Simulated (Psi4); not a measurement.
# C2H5NSi (SMILES C[SiH2]C#N): a chain of runs

Wanted: a geometry optimisation (PBE0-D4/def2-SVP), then vibrational wavenumbers of C2H5NSi. 

The results are computed with Psi4 1.11.

### 1 Starting point

C2H5NSi has 9 atoms, charge 0, and is taken as a singlet. SMILES: `C[SiH2]C#N`. The coordinates come from a PBE0-D4/def2-TZVP relaxation. The run starts from this shape.

Bond lengths: C1–Si2 1.859 Å, Si2–C3 1.855 Å, C3–N4 1.152 Å, C1–H5 1.092 Å, C1–H6 1.092 Å, C1–H7 1.092 Å, Si2–H8 1.482 Å, Si2–H9 1.482 Å. Some angles: C1–Si2–C3 108.8°, Si2–C3–N4 178.8°, C1–Si2–H8 112.7°, C1–Si2–H9 112.7°, C3–Si2–H8 106.1°, C3–Si2–H9 106.1°, Si2–C1–H5 110.7°, Si2–C1–H6 110.7°, Si2–C1–H7 110.1°, H8–Si2–H9 110.0°.

### 2 A structure relaxation at PBE0-D4/def2-SVP (density fitting) (run 1)

Contents of job.in:

```
memory 1600 mb

molecule mol {
  C     -0.672000     0.931100    -0.497500
  Si    -0.146800    -0.554600     0.488300
  C      1.638300    -0.910100     0.129800
  N      2.747300    -1.112400    -0.107600
  H     -0.554100     0.746100    -1.566800
  H     -0.072800     1.803400    -0.229800
  H     -1.721900     1.160400    -0.300900
  H     -0.893300    -1.779400     0.117000
  H     -0.236400    -0.330800     1.950300
}

set geom_maxiter 60

opt('pbe0-d4/def2-SVP')
print_variables()
```

The run is started by

```
$ psi4 -i job.in -o job.out -n 1
```

job.out:

```text
Psi4 1.11 release

gradient() will perform analytic gradient computation.

   => Loading Basis Set <=

    Name: DEF2-SVP
    Role: ORBITAL
    Keyword: BASIS

   => PBE0-D4(BJ,EEQ)ATM: Empirical Dispersion <=

        a1 =       0.400856
        a2 =       5.029288
       alp =      16.000000
        s6 =       1.000000
        s8 =       1.200655
        s9 =       1.000000
        ga =       3.000000
        gc =       2.000000
        wf =       6.000000

         ---------------------------------------------------------
                                   SCF
                              RKS Reference
                        1 Threads,   1525 MiB Core
         ---------------------------------------------------------

  ==> Geometry <==

    Molecular point group: c1
    Full point group: C1

    Geometry (in Angstrom), charge = 0, multiplicity = 1:

       Center              X                  Y                   Z               Mass
    ------------   -----------------  -----------------  -----------------  -----------------
         C           -1.269775776650     1.342662448656    -0.606084357692    12.000000000000
         SI          -0.744575776650    -0.143037551344     0.379715642308    27.976926534650
         C            1.040524223350    -0.498537551344     0.021215642308    12.000000000000
[... 5 lines of this table left out ...]
         H           -0.834175776650     0.080762448656     1.841715642308     1.007825032230

  Running in c1 symmetry.

  Rotational constants: A =      0.48414  B =      0.11178  C =      0.09549 [cm^-1]
  Rotational constants: A =  14514.17060  B =   3351.03002  C =   2862.78510 [MHz]
  Nuclear repulsion =  138.089028915188720

  Charge       = 0
  Multiplicity = 1
  Electrons    = 38
  Nalpha       = 19
  Nbeta        = 19

  ==> Algorithm <==

  SCF Algorithm Type is DF.
  DIIS enabled.
  MOM disabled.
  Fractional occupation disabled.
  Guess Type is SAD.
  Energy threshold   = 1.00e-08
  Density threshold  = 1.00e-08
  Integral threshold = 1.00e-12

  ==> Primary Basis <==

  Basis Set: DEF2-SVP
    Blend: DEF2-SVP
    Number of shells: 41
    Number of basis functions: 85
    Number of Cartesian functions: 89
    Spherical Harmonics?: true
    Max angular momentum: 2

  ==> DFT Potential <==

   => LibXC <=

    Version 7.1.2

   => Composite Functional: PBE0-D4BJEEQATM <=

    PBE0-d4bjeeqatm Hyb-GGA Exchange-Correlation Functional

    Deriv               =              1
    GGA                 =           TRUE
    Meta                =          FALSE

    Exchange Hybrid     =           TRUE
    MP2 Hybrid          =          FALSE

   => Exchange Functionals <=

    0.7500   Perdew, Burke & Ernzerhof

   => Exact (HF) Exchange <=

    0.2500               HF

   => Correlation Functionals <=

    1.0000   Perdew, Burke & Ernzerhof

   => LibXC Density Thresholds  <==

    XC_HYB_GGA_XC_PBEH:  1.00E-15

   => Molecular Quadrature <=

    Radial Scheme          =       TREUTLER
    Pruning Scheme         =           NONE
    Nuclear Scheme         =       TREUTLER

    Blocking Scheme        =         OCTREE
    BS radius alpha        =              1
    Pruning alpha          =              1
    Radial Points          =             75
    Spherical Points       =            302
    Total Points           =         194292
    Total Blocks           =           1500
    Max Points             =            256
    Max Functions          =             84
    Weights Tolerance      =       1.00E-15

   => Loading Basis Set <=

    Name: (DEF2-SVP AUX)
    Role: JKFIT
    Keyword: DF_BASIS_SCF

  ==> Integral Setup <==

  DFHelper Memory: AOs need 0.026 GiB; user supplied 0.741 GiB.
  SCF_SUBTYPE=INCORE selected. In-core MEM_DF algorithm will be used.
  Using in-core AOs.

  ==> MemDFJK: Density-Fitted J/K Matrices <==

    J tasked:                   Yes
    K tasked:                   Yes
    wK tasked:                   No
    Memory [MiB]:               759
    Algorithm:                 Core
    Schwarz Cutoff:           1E-12
    Mask sparsity (%):       1.9931
    Fitting Condition:        1E-10

   => Auxiliary Basis Set <=

  Basis Set: (DEF2-SVP AUX)
    Blend: DEF2-UNIVERSAL-JKFIT
    Number of shells: 143
    Number of basis functions: 445
    Number of Cartesian functions: 526
    Spherical Harmonics?: true
    Max angular momentum: 4

  Cached 100.0% of DFT collocation blocks in 0.376 [GiB].

  Minimum eigenvalue in the overlap matrix is 3.8870054922E-03.
  Reciprocal condition number of the overlap matrix is 7.2412305181E-04.
    Using symmetric orthogonalization.

  ==> Pre-Iterations <==

  SCF Guess: Superposition of Atomic Densities via on-the-fly atomic UHF (no occupation information).

   -------------------------
    Irrep   Nso     Nmo
   -------------------------
     A         85      85
   -------------------------
    Total      85      85
   -------------------------

  ==> Iterations <==

                           Total Energy        Delta E     RMS |[F,P]|

   @DF-RKS iter SAD:  -422.23524327005492   -4.22235e+02   0.00000e+00
[... 1 line left out ...]
   @DF-RKS iter   2:  -422.63795000885000    1.05347e-01   9.42656e-03 ADIIS/DIIS
[... 1 line left out ...]
   @DF-RKS iter   4:  -422.98533431170273   -3.34660e-02   7.21793e-04 ADIIS/DIIS
[... 1 line left out ...]
   @DF-RKS iter   6:  -422.98712087821366   -7.05896e-05   2.50198e-05 DIIS
[... 1 line left out ...]
   @DF-RKS iter   8:  -422.98712371157325   -1.04163e-07   8.82185e-07 DIIS
[... 1 line left out ...]
   @DF-RKS iter  10:  -422.98712371478518   -6.95195e-11   2.90007e-08 DIIS
[... 1 line left out ...]
  Energy and wave function converged.
[... 33 lines left out ...]
  @DF-RKS Final Energy:  -422.98712371478808
[... 4 lines left out ...]
    One-Electron Energy =                -854.3027920899576202
[... 1 line left out ...]
    DFT Exchange-Correlation Energy =     -30.4182202148042968
[... 1 line left out ...]
    VV10 Nonlocal Energy =                  0.0000000000000000
[... 15 lines left out ...]
 Dipole X            :          4.6919841           -6.0854463           -1.3934622
[... 1 line left out ...]
 Dipole Z            :          0.5947937           -0.5283780            0.0664157
[... 121 lines left out ...]
	                                 ==> Convergence Check <==
[... 6 lines left out ...]
	   Step    Total Energy     Delta E     Max Force     RMS Force      Max Disp      RMS Disp   ~
[... 82 lines left out ...]
    Weights Tolerance      =       1.00E-15
[... 58 lines left out ...]
   @DF-RKS iter   0:  -422.96432499207253   -4.22964e+02   4.76818e-04
[... 1 line left out ...]
   @DF-RKS iter   2:  -422.98743798759972    3.01032e-05   1.52513e-04 ADIIS/DIIS
[... 1 line left out ...]
   @DF-RKS iter   4:  -422.98752297999414   -9.67393e-06   8.31377e-06 DIIS
[... 1 line left out ...]
   @DF-RKS iter   6:  -422.98752323198437   -2.36711e-08   2.78553e-07 DIIS
[... 1 line left out ...]
   @DF-RKS iter   8:  -422.98752323235971   -2.39879e-11   1.21330e-08 DIIS
[... 1 line left out ...]
  Energy and wave function converged.
[... 12 lines left out ...]
  @DF-RKS Final Energy:  -422.98752323236141
[... 4 lines left out ...]
    One-Electron Energy =                -852.6871892729669753
[... 1 line left out ...]
    DFT Exchange-Correlation Energy =     -30.3970443295813126
[... 1 line left out ...]
    VV10 Nonlocal Energy =                  0.0000000000000000
[... 15 lines left out ...]
 Dipole X            :          4.7362197           -6.1346733           -1.3984537
[... 1 line left out ...]
 Dipole Z            :          0.5962242           -0.5279491            0.0682750
[... 90 lines left out ...]
	                                 ==> Convergence Check <==
[... 6 lines left out ...]
	   Step    Total Energy     Delta E     Max Force     RMS Force      Max Disp      RMS Disp
[... 71 lines left out ...]
    Weights Tolerance      =       1.00E-15
[... 21 lines left out ...]
   @DF-RKS iter   0:  -422.98809148292037   -4.22988e+02   2.03836e-05
[... 1 line left out ...]
   @DF-RKS iter   2:  -422.98752396384475    2.06280e-07   9.66130e-06 DIIS
[... 1 line left out ...]
   @DF-RKS iter   4:  -422.98752428440235   -6.94814e-09   2.54691e-07 DIIS
[... 1 line left out ...]
   @DF-RKS iter   6:  -422.98752428464695   -5.22959e-12   1.79713e-08 DIIS
[... 1 line left out ...]
  Energy and wave function converged.
[... 33 lines left out ...]
  @DF-RKS Final Energy:  -422.98752428464815
[... 4 lines left out ...]
    One-Electron Energy =                -852.7091509381782544
[... 1 line left out ...]
    DFT Exchange-Correlation Energy =     -30.3975362192663603
[... 1 line left out ...]
    VV10 Nonlocal Energy =                  0.0000000000000000
[... 15 lines left out ...]
 Dipole X            :          4.7340365           -6.1330294           -1.3989929
[... 1 line left out ...]
 Dipole Z            :          0.5975164           -0.5281802            0.0693362
[... 27 lines left out ...]
   => Molecular Quadrature <=

    Radial Scheme          =       TREUTLER
    Pruning Scheme         =           NONE
    Nuclear Scheme         =       TREUTLER

    Blocking Scheme        =         OCTREE
    BS radius alpha        =              1
    Pruning alpha          =              1
    Radial Points          =             75
    Spherical Points       =            302
    Total Points           =         194378
    Total Blocks           =           1501
    Max Points             =            256
    Max Functions          =             84
    Weights Tolerance      =       1.00E-15

  -Total Gradient:
     Atom            X                  Y                   Z
    ------   -----------------  -----------------  -----------------
       1       -0.000033749408    -0.000044451415     0.000046834065
       2        0.000013436318     0.000064106954    -0.000055633844
       3       -0.000045032826    -0.000053059391     0.000059439713
[... 5 lines of this table left out ...]
       9        0.000001992235    -0.000005849582    -0.000004864694

	total time  =          3 seconds =       0.05 minutes

    			-----------------------------------------

    			 OPTKING 3.0: for geometry optimizations

    			        with contributions from

    			-----------------------------------------

	                            ===> Fragment 1 <==

	 Z (Atomic Numbers)          Masses                          Geom
	       6.000000            12.000000         -2.41510720  2.54942443 -1.14921576
	      14.000000            27.976927         -1.41405455 -0.27146281  0.72138004
	       6.000000            12.000000          1.97717672 -0.94604221  0.03898796
[... 5 lines of this table left out ...]
	       1.000000             1.007825         -1.59467283  0.15574847  3.49828449

	 - Coordinate -           - BOHR/RAD -       - ANG/DEG -
	 R(1,2)           =         3.529680           1.867826
	 R(1,5)           =         2.079043           1.100182
	 R(1,6)           =         2.079043           1.100182
[... 27 lines of this table left out ...]
	 D(7,1,2,9)       =        -1.087627         -62.316461

	        --- Internal Coordinate Step in ANG or DEG, aJ/ANG or AJ/DEG ---
	-------------------------------------------------------------------------------
	           Coordinate      Previous         Force          Change          New
	           ----------      --------        ------          ------        ------
	               R(1,2)       1.86783        0.00019        0.00008       1.86790
	               R(1,5)       1.10018       -0.00015       -0.00003       1.10015
	               R(1,6)       1.10018       -0.00015       -0.00003       1.10015
[... 27 lines of this table left out ...]
	           D(7,1,2,9)     -62.31646       -0.00000       -0.01545     -62.33191
	-------------------------------------------------------------------------------

	                                 ==> Convergence Check <==

	Measures of convergence in internal coordinates in au.

	Criteria marked as inactive (o), active & met (*), and active & unmet ( ).

	----------------------------------------------------------------------------------------------
	   Step    Total Energy     Delta E     Max Force     RMS Force      Max Disp      RMS Disp
	----------------------------------------------------------------------------------------------
	  Convergence Criteria     1.00e-06 *    3.00e-04 *             o    1.20e-03 *             o
	----------------------------------------------------------------------------------------------
	     3    -422.98752428   -1.05e-06      8.29e-05 *    2.21e-05 o    3.70e-04 *    1.60e-04 o  ~
	----------------------------------------------------------------------------------------------

Next Geometry in Ang
	Fragment 1 (Ang)

	    C  -1.2779317210   1.3490871734  -0.6081564499
	   Si  -0.7483583409  -0.1437246033   0.3818547734
	    C   1.0462255072  -0.5004341752   0.0204351752
[... 5 lines of this table left out ...]
	    H  -0.8438977131   0.0824680028   1.8513063823

    Final optimized geometry and variables:
    Molecular point group: c1
    Full point group: C1

    Geometry (in Angstrom), charge = 0, multiplicity = 1:

    C           -1.278019690161     1.349097308613    -0.608138789466
    SI          -0.748285440398    -0.143651935095     0.381737879543
    C            1.046276863361    -0.500623978025     0.020631537600
[... 5 lines of this table left out ...]
    H           -0.843864521168     0.082418540527     1.851212428765

  Variable Map:
  ----------------------------------------------------------------------------
  "CURRENT ENERGY"                                  =>    -422.987524284648
  "CURRENT REFERENCE ENERGY"                        =>    -422.987524284648
  "DD SOLVATION ENERGY"                             =>       0.000000000000
  "DFT FUNCTIONAL TOTAL ENERGY"                     =>    -422.982671681287
  "DFT TOTAL ENERGY"                                =>    -422.987524284648
  "DFT VV10 ENERGY"                                 =>       0.000000000000
  "DFT XC ENERGY"                                   =>     -30.397536219266
  "DISPERSION CORRECTION ENERGY"                    =>      -0.004852603361
  "GRID ELECTRONS ALPHA"                            =>      18.999980167462
  "GRID ELECTRONS BETA"                             =>      18.999980167462
  "GRID ELECTRONS TOTAL"                            =>      37.999960334923
  "NUCLEAR REPULSION ENERGY"                        =>     137.290144802010
  "ONE-ELECTRON ENERGY"                             =>    -852.709150938178
  "OPTIMIZATION ITERATIONS"                         =>       3.000000000000
  "PBE0-D4(BJ,EEQ)ATM DISPERSION CORRECTION ENERGY" =>      -0.004852603361
  "PCM POLARIZATION ENERGY"                         =>       0.000000000000
  "PE ENERGY"                                       =>       0.000000000000
  "SCF ITERATION ENERGY"                            =>    -422.987524284648
  "SCF ITERATIONS"                                  =>       7.000000000000
  "SCF TOTAL ENERGY"                                =>    -422.987524284648
  "TWO-ELECTRON ENERGY"                             =>     322.833870674148
  "XC GRID RADIAL POINTS"                           =>      75.000000000000
  "XC GRID SPHERICAL POINTS"                        =>     302.000000000000
  "XC GRID TOTAL POINTS"                            =>  194378.000000000000

  Array Variable Map:
  ----------------------------------------------------------------------------
  "-D GRADIENT"                                     =>      -0.000132113192 ... 0.000027812670 9 by 3
  "CURRENT DIPOLE"                                  =>      -1.398992888005 ... 0.069336183211 1 by 3
  "CURRENT GRADIENT"                                =>      -0.000033749408 ... -0.000004864694 9 by 3
  "DFT TOTAL GRADIENT"                              =>      -0.000033749408 ... -0.000004864694 9 by 3
  "DISPERSION CORRECTION GRADIENT"                  =>      -0.000132113192 ... 0.000027812670 9 by 3
  "PBE0-D4(BJ,EEQ)ATM DISPERSION CORRECTION GRADIENT" =>      -0.000132113192 ... 0.000027812670 9 by 3
  "SCF DIPOLE"                                      =>      -1.398992888005 ... 0.069336183211 1 by 3
  "SCF TOTAL ENERGIES"                              =>    -422.988091482920 ... -422.987524284648 1 by 8
  "SCF TOTAL GRADIENT"                              =>      -0.000033749408 ... -0.000004864694 9 by 3

    Psi4 run time: 0:00:44.17

[set-up sections that repeat, and orbital energies of the middle runs, are left out above]
```

Standard output:

```text
Optimizer: Optimization complete!
```

It took 47 s on 1 thread of AMD EPYC, shared host; peak memory 0.69 GiB.

Steps, from the record of the run:

| step | energy from the first frame kept (eV) | largest force (eV/Å) |
| --- | --- | --- |
| 0 | 0.0000 | 1.0017 |
| 1 | -0.0109 | 0.0310 |
| 2 | -0.0109 | 0.0047 |

After the run. Bond lengths: C1–Si2 1.868 Å, Si2–C3 1.865 Å, C3–N4 1.160 Å, C1–H5 1.100 Å, C1–H6 1.100 Å, C1–H7 1.101 Å, Si2–H8 1.490 Å, Si2–H9 1.490 Å. Some angles: C1–Si2–C3 108.9°, Si2–C3–N4 178.9°, C1–Si2–H8 112.5°, C1–Si2–H9 112.5°, C3–Si2–H8 106.4°, C3–Si2–H9 106.4°, Si2–C1–H5 110.7°, Si2–C1–H6 110.7°, Si2–C1–H7 110.2°, H8–Si2–H9 109.8°.

[end of part 1 of 2]
